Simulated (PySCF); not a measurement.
# KN (triplet): the SCF solver's settings

Do solver options change the result for KN (triplet), or only the number of cycles?

Method: each script names its method and basis; program: PySCF 2.14.0.

4 further runs of the same task are left out: 4 that didn't finish.

**1. The starting structure**

KN (triplet): 2 atoms, charge 0, spin multiplicity 3.

Bond lengths: K1–N2 2.600 Å.

**2. The run that the others are compared with**

File input.py:

```python
from pyscf import gto, scf
from pyscf.geomopt.geometric_solver import optimize

mol = gto.M(
    atom='K 0 0 0; N 0 0 2.6',
    basis='jorge-dzp-dkh',
    charge=0,
    spin=2,
    verbose=4,
)
mf = scf.ROHF(mol)
mf = mf.sfx2c1e()
mf = mf.newton()
mf.kernel()
mol_eq = optimize(mf, maxsteps=30)
print('optimised geometry (angstrom)')
print(mol_eq.tostring('raw'))
print('orbital energies (hartree):', mf.mo_energy[..., max(0, mol.nelec[1]-3):mol.nelec[0]+3].round(4))
```

On the command line:

```sh
$ OMP_NUM_THREADS=1 python input.py
```

Its log is not repeated here.

In short: at the starting geometry E(SCF) = -655.827094 Eh, 3 macro-iterations, optimised bond 2.628 Å in 3 steps; the optimisation lowers the energy by 0.002 eV.

The triplet is typed in the script; nothing here shows that it is the ground state.

**3. Point-group symmetry on**

Variant 1 changes point-group symmetry: off → on.

Edit input.py of step 2 so:

```diff
@@ -8,2 +8,3 @@
     spin=2,
+    symmetry=True,
     verbose=4,
```

On the command line:

```sh
$ OMP_NUM_THREADS=1 python input.py
```

Output:

```text
PySCF version 2.14.0

[INPUT] verbose = 4
[INPUT] num. atoms = 2
[INPUT] num. electrons = 26
[INPUT] charge = 0
[INPUT] spin (= nelec alpha-beta = 2S) = 2
[INPUT] symmetry True subgroup None
[INPUT] Mole.unit = angstrom
[INPUT] Symbol           X                Y                Z      unit          X                Y                Z       unit  Magmom
[INPUT]  1 K      0.000000000000   0.000000000000   0.000000000000 AA    0.000000000000   0.000000000000   0.000000000000 Bohr   0.0
[INPUT]  2 N      0.000000000000   0.000000000000   2.600000000000 AA    0.000000000000   0.000000000000   4.913287923869 Bohr   0.0

nuclear repulsion = 27.0694496355231
point group symmetry = Coov
symmetry origin: [0.         0.         1.32280829]
symmetry axis x: [1. 0. 0.]
symmetry axis y: [0. 1. 0.]
symmetry axis z: [0. 0. 1.]
num. orbitals of irrep A1 = 22
num. orbitals of irrep E1x = 10
num. orbitals of irrep E1y = 10
num. orbitals of irrep E2x = 2
num. orbitals of irrep E2y = 2
number of shells = 22
number of NR pGTOs = 85
number of NR cGTOs = 46
basis = jorge-dzp-dkh
ecp = {}
Freeze 0 electrons in irreps []
    26 free electrons in irreps A1 E1x E1y E2x E2y

******** <class 'pyscf.soscf.newton_ah.SecondOrdersfX2C1eSymAdaptedROHF'> ********
method = SecondOrdersfX2C1eSymAdaptedROHF
initial guess = minao
damping factor = 0
level_shift factor = 0
DIIS = <class 'pyscf.scf.diis.CDIIS'>
diis_start_cycle = 1
diis_space = 8
diis_damp = 0
SCF conv_tol = 1e-09
SCF conv_tol_grad = None
SCF max_cycles = 50
direct_scf = True
direct_scf_tol = 1e-13
num. doubly occ = 12  num. singly occ = 2

******** <class 'pyscf.x2c.sfx2c1e.SpinFreeX2CHelper'> ********
approx = 1e
xuncontract = 1
******** <class 'pyscf.x2c.sfx2c1e.sfX2C1eSymAdaptedROHF'> Newton solver flags ********
SCF tol = 1e-09
conv_tol_grad = None
max. SCF cycles = 50
direct_scf = True
direct_scf_tol = 1e-13
max_cycle_inner = 12
max_stepsize = 0.05
ah_start_tol = 1e+09
ah_level_shift = 0
ah_conv_tol = 1e-12
ah_lindep = 1e-14
ah_start_cycle = 1
ah_max_cycle = 40
ah_grad_trust_region = 2.5
kf_interval = 4
kf_trust_region = 5
canonicalization = True
Set conv_tol_grad to 3.16228e-05
HOMO (E1y) = -0.195305108482902  LUMO (A1) = -0.0454735538593879
Initial guess E= -655.820887640642  |g|= 0.11659
macro= 0  E= -655.827093741029  delta_E= -0.0062061  |g|= 0.000604425  3 KF 13 JK
macro= 1  E= -655.827093752059  delta_E= -1.10302e-08  |g|= 1.35686e-05  2 KF 6 JK
macro= 2  E= -655.827093752059  delta_E= 1.13687e-13  |g|= 8.46967e-06  1 KF 2 JK
Canonicalize SCF orbitals
macro X = 3  E=-655.827093752059  |g|= 8.46967e-06  total 7 KF 25 JK

WARN: HOMO -0.0004582435553961127 > LUMO -0.005193946625262566 was found in the canonicalized orbitals.

converged SCF energy = -655.827093752059
Create scanner for <class 'pyscf.grad.rohf.Gradients'>
Create scanner for <class 'pyscf.soscf.newton_ah.SecondOrdersfX2C1eSymAdaptedROHF'>
input.py

Current date and time:

#|     Arguments passed to driver run_optimizer():      |#
logIni                    <dir>
maxiter                   30
----------------------------------------------------------
Custom engine selected.
Bonds will be generated from interatomic distances less than 1.20 times sum of covalent radii
6 internal coordinates being used (instead of 6 Cartesians)
Internal coordinate system (atoms numbered from 1):
Distance 1-2
Translation-X 1-2
Translation-Y 1-2
Translation-Z 1-2
Rotation-A 1-2
Rotation-B 1-2
Rotation-C 1-2
> ===== Optimization Info: ====
> Job type: Energy minimization
> Maximum number of optimization cycles: 30
> Initial / maximum trust radius (Angstrom): 0.100 / 0.300
> Convergence Criteria:
> Will converge when all 5 criteria are reached:
>  |Delta-E| < 1.00e-06
>  RMS-Grad  < 3.00e-04
>  Max-Grad  < 4.50e-04
>  RMS-Disp  < 1.20e-03
>  Max-Disp  < 1.80e-03
> === End Optimization Info ===

Geometry optimization cycle 1
Cartesian coordinates (Angstrom)
 Atom        New coordinates             dX        dY        dZ
   K   0.000000   0.000000   0.000000    0.000000  0.000000  0.000000
   N   0.000000   0.000000   2.600000    0.000000  0.000000  0.000000

WARN: Mole.unit (angstrom) is changed to Bohr

New geometry
   1 K      0.000000000000   0.000000000000   0.000000000000 AA    0.000000000000   0.000000000000   0.000000000000 Bohr
   2 N      0.000000000000   0.000000000000   2.600000000000 AA    0.000000000000   0.000000000000   4.913287923869 Bohr
Freeze 0 electrons in irreps []
    26 free electrons in irreps A1 E1x E1y E2x E2y

******** <class 'pyscf.scf.hf.SecondOrdersfX2C1eSymAdaptedROHF_Scanner'> ********
method = SecondOrdersfX2C1eSymAdaptedROHF_Scanner
initial guess = minao
damping factor = 0
level_shift factor = 0
DIIS = <class 'pyscf.scf.diis.CDIIS'>
diis_start_cycle = 1
diis_space = 8
diis_damp = 0
SCF conv_tol = 1e-09
SCF conv_tol_grad = None
SCF max_cycles = 50
direct_scf = True
direct_scf_tol = 1e-13
num. doubly occ = 12  num. singly occ = 2

******** <class 'pyscf.x2c.sfx2c1e.SpinFreeX2CHelper'> ********
approx = 1e
xuncontract = 1
******** <class 'pyscf.x2c.sfx2c1e.sfX2C1eSymAdaptedROHF'> Newton solver flags ********
SCF tol = 1e-09
conv_tol_grad = None
max. SCF cycles = 50
direct_scf = True
direct_scf_tol = 1e-13
max_cycle_inner = 12
max_stepsize = 0.05
ah_start_tol = 1e+09
ah_level_shift = 0
ah_conv_tol = 1e-12
ah_lindep = 1e-14
ah_start_cycle = 1
ah_max_cycle = 40
ah_grad_trust_region = 2.5
kf_interval = 4
kf_trust_region = 5
canonicalization = True
Set conv_tol_grad to 3.16228e-05
HOMO (E1y) = -0.000458243556463955  LUMO (A1) = -0.00519394662478131
Initial guess E= -655.827093752065  |g|= 9.72219e-07
macro= 0  E= -655.827093752065  delta_E= 3.41061e-13  |g|= 9.72219e-07  1 KF 2 JK
Canonicalize SCF orbitals
macro X = 1  E=-655.827093752065  |g|= 9.72219e-07  total 2 KF 4 JK

WARN: HOMO -0.0004581343883846278 > LUMO -0.005193981392585731 was found in the canonicalized orbitals.

converged SCF energy = -655.827093752065

******** <class 'pyscf.grad.rhf.Gradients_Scanner'> for <class 'pyscf.scf.hf.SecondOrdersfX2C1eSymAdaptedROHF_Scanner'> ********
unit = Eh/Bohr
--------------- SecondOrdersfX2C1eSymAdaptedROHF_Scanner gradients ---------------
         x                y                z
0 K     0.0000000000     0.0000000000     0.0024128198
1 N     0.0000000000     0.0000000000    -0.0024128198
----------------------------------------------
cycle 1: E = -655.827093752  dE = -655.827  norm(grad) = 0.00341224
Step    0 : Gradient = 2.413e-03/2.413e-03 (rms/max) Energy = -655.8270937521
Hessian Eigenvalues: 4.44585e-02 5.00000e-02 5.00000e-02 ... 5.00000e-02 5.00000e-02 5.00000e-02

Geometry optimization cycle 2
Cartesian coordinates (Angstrom)
 Atom        New coordinates             dX        dY        dZ
   K   0.000000   0.000000  -0.014360    0.000000  0.000000 -0.014360
   N   0.000000   0.000000   2.614360    0.000000  0.000000  0.014360
New geometry
   1 K      0.000000000000   0.000000000000  -0.014359552796 AA    0.000000000000   0.000000000000  -0.027135622055 Bohr
   2 N      0.000000000000   0.000000000000   2.614359552795 AA    0.000000000000   0.000000000000   4.940423545922 Bohr
Freeze 0 electrons in irreps []
    26 free electrons in irreps A1 E1x E1y E2x E2y

******** <class 'pyscf.scf.hf.SecondOrdersfX2C1eSymAdaptedROHF_Scanner'> ********
method = SecondOrdersfX2C1eSymAdaptedROHF_Scanner
initial guess = minao
damping factor = 0
level_shift factor = 0
DIIS = <class 'pyscf.scf.diis.CDIIS'>
diis_start_cycle = 1
diis_space = 8
diis_damp = 0
SCF conv_tol = 1e-09
SCF conv_tol_grad = None
SCF max_cycles = 50
direct_scf = True
direct_scf_tol = 1e-13
num. doubly occ = 12  num. singly occ = 2

******** <class 'pyscf.x2c.sfx2c1e.SpinFreeX2CHelper'> ********
approx = 1e
xuncontract = 1
******** <class 'pyscf.x2c.sfx2c1e.sfX2C1eSymAdaptedROHF'> Newton solver flags ********
SCF tol = 1e-09
conv_tol_grad = None
max. SCF cycles = 50
direct_scf = True
direct_scf_tol = 1e-13
max_cycle_inner = 12
max_stepsize = 0.05
ah_start_tol = 1e+09
ah_level_shift = 0
ah_conv_tol = 1e-12
ah_lindep = 1e-14
ah_start_cycle = 1
ah_max_cycle = 40
ah_grad_trust_region = 2.5
kf_interval = 4
kf_trust_region = 5
canonicalization = True
Set conv_tol_grad to 3.16228e-05
HOMO (E1y) = 0.00162568214498648  LUMO (A1) = -0.0053554141217291
Initial guess E= -655.827149919556  |g|= 0.00247651
macro= 0  E= -655.82715639255  delta_E= -6.47299e-06  |g|= 0.000448855  2 KF 9 JK
macro= 1  E= -655.827156392551  delta_E= -2.27374e-13  |g|= 4.71817e-06  1 KF 2 JK
Canonicalize SCF orbitals
macro X = 2  E=-655.827156392551  |g|= 4.71817e-06  total 4 KF 14 JK

WARN: HOMO 0.0004818221179946707 > LUMO -0.0055775647224243705 was found in the canonicalized orbitals.

converged SCF energy = -655.827156392551

******** <class 'pyscf.grad.rhf.Gradients_Scanner'> for <class 'pyscf.scf.hf.SecondOrdersfX2C1eSymAdaptedROHF_Scanner'> ********
unit = Eh/Bohr
--------------- SecondOrdersfX2C1eSymAdaptedROHF_Scanner gradients ---------------
         x                y                z
0 K     0.0000000000     0.0000000000    -0.0000598785
1 N     0.0000000000     0.0000000000     0.0000598785
----------------------------------------------
cycle 2: E = -655.827156393  dE = -6.26405e-05  norm(grad) = 8.46809e-05
Step    1 : Displace = 1.436e-02/1.436e-02 (rms/max) Trust = 1.000e-01 (=) Grad = 5.988e-05/5.988e-05 (rms/max) E (change) = -655.8271563926 (-6.264e-05) Quality = 0.957
Hessian Eigenvalues: 4.55618e-02 5.00000e-02 5.00000e-02 ... 5.00000e-02 5.00000e-02 5.00000e-02

Geometry optimization cycle 3
Cartesian coordinates (Angstrom)
 Atom        New coordinates             dX        dY        dZ
   K   0.000000   0.000000  -0.014012    0.000000  0.000000  0.000348
   N   0.000000   0.000000   2.614012    0.000000  0.000000 -0.000348
New geometry
   1 K      0.000000000000   0.000000000000  -0.014011824138 AA    0.000000000000   0.000000000000  -0.026478510126 Bohr
   2 N      0.000000000000   0.000000000000   2.614011824135 AA    0.000000000000   0.000000000000   4.939766433990 Bohr
Freeze 0 electrons in irreps []
    26 free electrons in irreps A1 E1x E1y E2x E2y

******** <class 'pyscf.scf.hf.SecondOrdersfX2C1eSymAdaptedROHF_Scanner'> ********
method = SecondOrdersfX2C1eSymAdaptedROHF_Scanner
initial guess = minao
damping factor = 0
level_shift factor = 0
DIIS = <class 'pyscf.scf.diis.CDIIS'>
diis_start_cycle = 1
diis_space = 8
diis_damp = 0
SCF conv_tol = 1e-09
SCF conv_tol_grad = None
SCF max_cycles = 50
direct_scf = True
direct_scf_tol = 1e-13
num. doubly occ = 12  num. singly occ = 2

******** <class 'pyscf.x2c.sfx2c1e.SpinFreeX2CHelper'> ********
approx = 1e
xuncontract = 1
******** <class 'pyscf.x2c.sfx2c1e.sfX2C1eSymAdaptedROHF'> Newton solver flags ********
SCF tol = 1e-09
conv_tol_grad = None
max. SCF cycles = 50
direct_scf = True
direct_scf_tol = 1e-13
max_cycle_inner = 12
max_stepsize = 0.05
ah_start_tol = 1e+09
ah_level_shift = 0
ah_conv_tol = 1e-12
ah_lindep = 1e-14
ah_start_cycle = 1
ah_max_cycle = 40
ah_grad_trust_region = 2.5
kf_interval = 4
kf_trust_region = 5
canonicalization = True
Set conv_tol_grad to 3.16228e-05
HOMO (E1y) = 0.000433154234237065  LUMO (A1) = -0.00557308321982564
Initial guess E= -655.827156430339  |g|= 5.80464e-05
macro= 0  E= -655.827156434001  delta_E= -3.66208e-09  |g|= 5.80464e-05  1 KF 5 JK
macro= 1  E= -655.827156434001  delta_E= 2.27374e-13  |g|= 1.04085e-05  1 KF 2 JK
Canonicalize SCF orbitals
macro X = 2  E=-655.827156434001  |g|= 1.04085e-05  total 3 KF 10 JK

WARN: HOMO 0.00045915506672146314 > LUMO -0.005568279585777088 was found in the canonicalized orbitals.

converged SCF energy = -655.827156434001

******** <class 'pyscf.grad.rhf.Gradients_Scanner'> for <class 'pyscf.scf.hf.SecondOrdersfX2C1eSymAdaptedROHF_Scanner'> ********
unit = Eh/Bohr
--------------- SecondOrdersfX2C1eSymAdaptedROHF_Scanner gradients ---------------
         x                y                z
0 K     0.0000000000     0.0000000000    -0.0000031686
1 N     0.0000000000     0.0000000000     0.0000031686
----------------------------------------------
cycle 3: E = -655.827156434  dE = -4.14503e-08  norm(grad) = 4.48103e-06
Step    2 : Displace = 3.477e-04/3.477e-04 (rms/max) Trust = 1.414e-01 (+) Grad = 3.169e-06/3.169e-06 (rms/max) E (change) = -655.8271564340 (-4.145e-08) Quality = 1.053
Hessian Eigenvalues: 4.55618e-02 5.00000e-02 5.00000e-02 ... 5.00000e-02 5.00000e-02 5.00000e-02
Converged! =D

    #| If this code has benefited your research, please support us by citing: |#
    #| Wang, L.-P.; Song, C.C. (2016) "Geometry optimization made simple with |#
    #| translation and rotation coordinates", J. Chem, Phys. 144, 214108.     |#
    #|                                     |#
optimised geometry (angstrom)
K           0.00000000        0.00000000       -0.01401182
N           0.00000000        0.00000000        2.61401182
orbital energies (hartree): [-9.441e-01 -7.556e-01 -2.231e-01 -5.000e-04 -5.000e-04 -5.200e-03
  7.210e-02  7.210e-02]
```

It took 2.7 s on 1 thread of Arm Neoverse V2, shared host; peak memory 0.15 GiB.

Outcome: at the starting geometry E(SCF) = -655.827094 Eh (no change), 3 macro-iterations, optimised bond 2.628 Å in 3 steps; the optimisation lowers the energy by 0.002 eV.

Along the way:

```csv
step,energy from step 1 (hartree)
1,0.000000
2,-0.000063
3,-0.000063
```

The bond:

| bond | before (Å) | after (Å) | change (Å) |
| --- | --- | --- | --- |
| K1–N2 | 2.600 | 2.628 | +0.028 |

[end of part 1 of 4]
